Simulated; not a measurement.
# Li17Mg, Li50Mg3 defect cell: relaxing cell and atoms and relaxing the atoms, part 2 of 4

Aim: for Li17Mg, Li50Mg3 defect cell, 5 runs in a chain (relaxing cell and atoms and relaxing the atoms).

DFT PBE, scalar-relativistic, plane waves, PAW.

## (3) Relaxing the atoms: Li50Mg3 defect cell

It takes the final geometry of step 2: 1 atom is removed.

Contents of input.yaml:

```yaml
crystal:
  lattice:
    - [10.3083067667, 0.0, 0.0]
    - [0.0, 10.3083067667, 0.0]
    - [0.0, 0.0, 10.3083067667]
  atoms:
    - { symbol: Li, position: [0.0002916994, -0.0036761591, -0.0023154194] }
    - { symbol: Li, position: [0.0039049018, 0.0053065777, 0.3341424921] }
    - { symbol: Li, position: [0.0001905608, 0.0025363931, 0.6686123622] }
    - { symbol: Li, position: [0.0026351236, 0.3354553294, 0.0037210562] }
    - { symbol: Mg, position: [0.0011123292, 0.3358096331, 0.3375774457] }
    - { symbol: Li, position: [-0.0030273929, 0.3318343681, 0.6596965331] }
    - { symbol: Li, position: [-0.0026995068, 0.668473557, 0.0006268998] }
    - { symbol: Li, position: [-0.0003557436, 0.6592363499, 0.3302428411] }
    - { symbol: Li, position: [0.0024288543, 0.6659352975, 0.6688696951] }
    - { symbol: Li, position: [0.3338916572, 0.0016878071, 0.0012257565] }
    - { symbol: Li, position: [0.333938628, -0.0003003809, 0.3332554974] }
    - { symbol: Li, position: [0.333410859, -0.0021231711, 0.6651436654] }
    - { symbol: Li, position: [0.3338679776, 0.3319556476, 0.0009371481] }
    - { symbol: Li, position: [0.3269762383, 0.331655354, 0.3314280067] }
    - { symbol: Li, position: [0.3339274009, 0.3338977781, 0.6678322023] }
    - { symbol: Li, position: [0.3333160931, 0.6662218523, -0.0005744717] }
    - { symbol: Li, position: [0.3340421159, 0.668836301, 0.3354638968] }
    - { symbol: Li, position: [0.3336483002, 0.6681689711, 0.6657572859] }
    - { symbol: Li, position: [0.6658199411, -0.0036489122, -0.0021392133] }
    - { symbol: Li, position: [0.6625702036, -0.0008609289, 0.3332845615] }
    - { symbol: Li, position: [0.6664537295, 0.0024793991, 0.6683707267] }
    - { symbol: Li, position: [0.6636536893, 0.3350366146, -0.0024039746] }
    - { symbol: Li, position: [0.6716633133, 0.3353539722, 0.3371354291] }
    - { symbol: Li, position: [0.6690758039, 0.332009948, 0.6659774403] }
    - { symbol: Li, position: [0.668992667, 0.6682268266, 0.000724557] }
    - { symbol: Li, position: [0.6663893148, 0.6658771384, 0.3300099839] }
    - { symbol: Li, position: [0.6645452282, 0.6652755082, 0.6681980314] }
    - { symbol: Li, position: [0.1630428353, 0.1648984018, 0.1643884017] }
    - { symbol: Li, position: [0.1693104691, 0.1655287562, 0.5026183347] }
    - { symbol: Li, position: [0.1661058503, 0.1681779069, 0.8328799023] }
    - { symbol: Li, position: [0.1689516882, 0.5020781123, 0.1651459829] }
    - { symbol: Li, position: [0.1691254241, 0.5015614631, 0.5022764708] }
    - { symbol: Li, position: [0.1660528814, 0.4988084292, 0.8331303656] }
    - { symbol: Li, position: [0.1661939407, 0.8327952594, 0.1677409878] }
    - { symbol: Li, position: [0.1600877012, 0.8328884708, 0.4989275276] }
    - { symbol: Li, position: [0.1681509588, 0.8333952595, 0.8337357001] }
    - { symbol: Li, position: [0.5060466919, 0.1684796721, 0.1679671508] }
    - { symbol: Li, position: [0.4990249538, 0.1687539154, 0.4990668984] }
    - { symbol: Li, position: [0.4989696406, 0.1660212261, 0.8327238341] }
    - { symbol: Li, position: [0.4991923493, 0.4990494823, 0.1681760257] }
    - { symbol: Li, position: [0.4990201981, 0.4984277736, 0.4987659347] }
    - { symbol: Li, position: [0.4993868936, 0.5007210629, 0.8334864759] }
    - { symbol: Li, position: [0.4987484376, 0.8325002292, 0.165385068] }
    - { symbol: Li, position: [0.5057445542, 0.8330668489, 0.5007651635] }
    - { symbol: Li, position: [0.4989934998, 0.8329444997, 0.8335044522] }
    - { symbol: Mg, position: [0.8303207469, 0.1641472122, 0.1637405578] }
    - { symbol: Li, position: [0.8312830377, 0.1590791085, 0.4965598187] }
    - { symbol: Li, position: [0.8309744776, 0.4957013554, 0.1639271409] }
    - { symbol: Li, position: [0.8319139653, 0.5080565235, 0.5021959457] }
    - { symbol: Li, position: [0.8349465801, 0.4986355448, 0.8333680886] }
    - { symbol: Li, position: [0.8350330425, 0.8392290954, 0.1731511232] }
    - { symbol: Mg, position: [0.8349537607, 0.8331832425, 0.4988120543] }
    - { symbol: Li, position: [0.8329182953, 0.8326217628, 0.8266771677] }
scf:
  occupations: { method: methfessel_paxton, width: 0.1 }
output:
  forces: true
  stress: false
  eigenvalues: true
hamiltonian:
  xc: pbe
kpoints:
  mp_grid: { grid: [4, 4, 4] }
relax:
  f_tol: 0.01
  adjacent_minimum: "off"
```

On the command line:

```
$ dft run input.yaml --threads 4 --pin off --max-ram 14336MiB --backend cpu --events-out ev --progress --plain --runs-dir out
```

Standard output, shortened:

```text
Warning: RAYON_NUM_THREADS=4 ignored (pool sized by the plan → 4); use --threads N
[...]
Pseudopotentials: kind: paw
Pseudopotential: Li, paw, valence charge 3, recommended cutoff 420 eV (normal), Li.paw
Pseudopotential: Mg, paw, valence charge 10, recommended cutoff 420 eV (normal), Mg.paw
Functional definition: PBE
[...]
Crystal: 53 atoms, lattice volume = 1095.373 Å³
[...]
    - { symbol: Li, position: [0.8336605342618308, 0.4837449753917703, 0.1589226913680319] }
    - { symbol: Li, position: [0.832750359977081, 0.5135259087631601, 0.509181392061815] }
    - { symbol: Li, position: [0.8337733723355448, 0.5138298444691651, 0.8296755489760478] }
    - { symbol: Li, position: [0.8373489515842493, 0.8485084881921602, 0.17588613366519498] }
    - { symbol: Mg, position: [0.834944775755003, 0.8322084458067408, 0.4998706094546195] }
    - { symbol: Li, position: [0.8313856733510641, 0.8238013212817056, 0.8222349257296049] }
```

Wall time 9.5 min (4 threads of Intel Xeon 6975P-C (Granite Rapids), shared host); peak memory 6 GiB.

Relaxation path:

```csv
step,energy from step 1 (eV/cell),largest force component (eV/Å)
1,0.0000,0.1126
2,-0.0703,0.0351
3,-0.1005,0.0119
4,-0.1052,0.0083
5,-0.1064,0.0061
6,-0.1070,0.0043
7,-0.1073,0.0027
```

Step 1 is the start.

## (4) Relaxing the atoms

It takes the final geometry of step 2: 1 atom is removed.

input.yaml, as its differences from that of step 3:

```diff
@@ -32,3 +32,2 @@
     - { symbol: Li, position: [0.6663893148, 0.6658771384, 0.3300099839] }
-    - { symbol: Li, position: [0.6645452282, 0.6652755082, 0.6681980314] }
     - { symbol: Li, position: [0.1630428353, 0.1648984018, 0.1643884017] }
@@ -53,2 +52,3 @@
     - { symbol: Li, position: [0.8312830377, 0.1590791085, 0.4965598187] }
+    - { symbol: Li, position: [0.834843139, 0.1685883138, 0.8400829912] }
     - { symbol: Li, position: [0.8309744776, 0.4957013554, 0.1639271409] }
```

On the command line:

```
$ dft run input.yaml --threads 4 --pin off --max-ram 14336MiB --backend cpu --events-out ev --progress --plain --runs-dir out
```

Standard output, shortened:

```text
Warning: RAYON_NUM_THREADS=4 ignored (pool sized by the plan → 4); use --threads N
[...]
Pseudopotentials: kind: paw
Pseudopotential: Li, paw, valence charge 3, recommended cutoff 420 eV (normal), Li.paw
Pseudopotential: Mg, paw, valence charge 10, recommended cutoff 420 eV (normal), Mg.paw
Functional definition: PBE
[...]
Crystal: 53 atoms, lattice volume = 1095.373 Å³
[...]
    - { symbol: Li, position: [0.8295810724970087, 0.49187999634444546, 0.16402917987242463] }
    - { symbol: Li, position: [0.8163454853234626, 0.5227887321760007, 0.5175069367464828] }
    - { symbol: Li, position: [0.8307470134252014, 0.5034070858364413, 0.8286694043306507] }
    - { symbol: Li, position: [0.836682437966053, 0.8430058169855795, 0.17900592847042152] }
    - { symbol: Mg, position: [0.8371084168902356, 0.8353902861760244, 0.49608673620613364] }
    - { symbol: Li, position: [0.8115788668715691, 0.8121539580398307, 0.8069060353145426] }
```

Run time: 9.5 min. Hardware: 4 threads of Intel Xeon 6975P-C (Granite Rapids), shared host; peak memory 6 GiB.

Step by step:

```
step  energy from step 1 (eV/cell)  largest force component (eV/Å)
   1                        0.0000                          0.0891
   2                       -0.0790                          0.0343
   3                       -0.0983                          0.0239
   4                       -0.1062                          0.0063
   5                       -0.1079                          0.0067
   6                       -0.1086                          0.0062
   7                       -0.1088                          0.0027
```

Step 1 is the start.

(Part 2 of 4 ends here.)
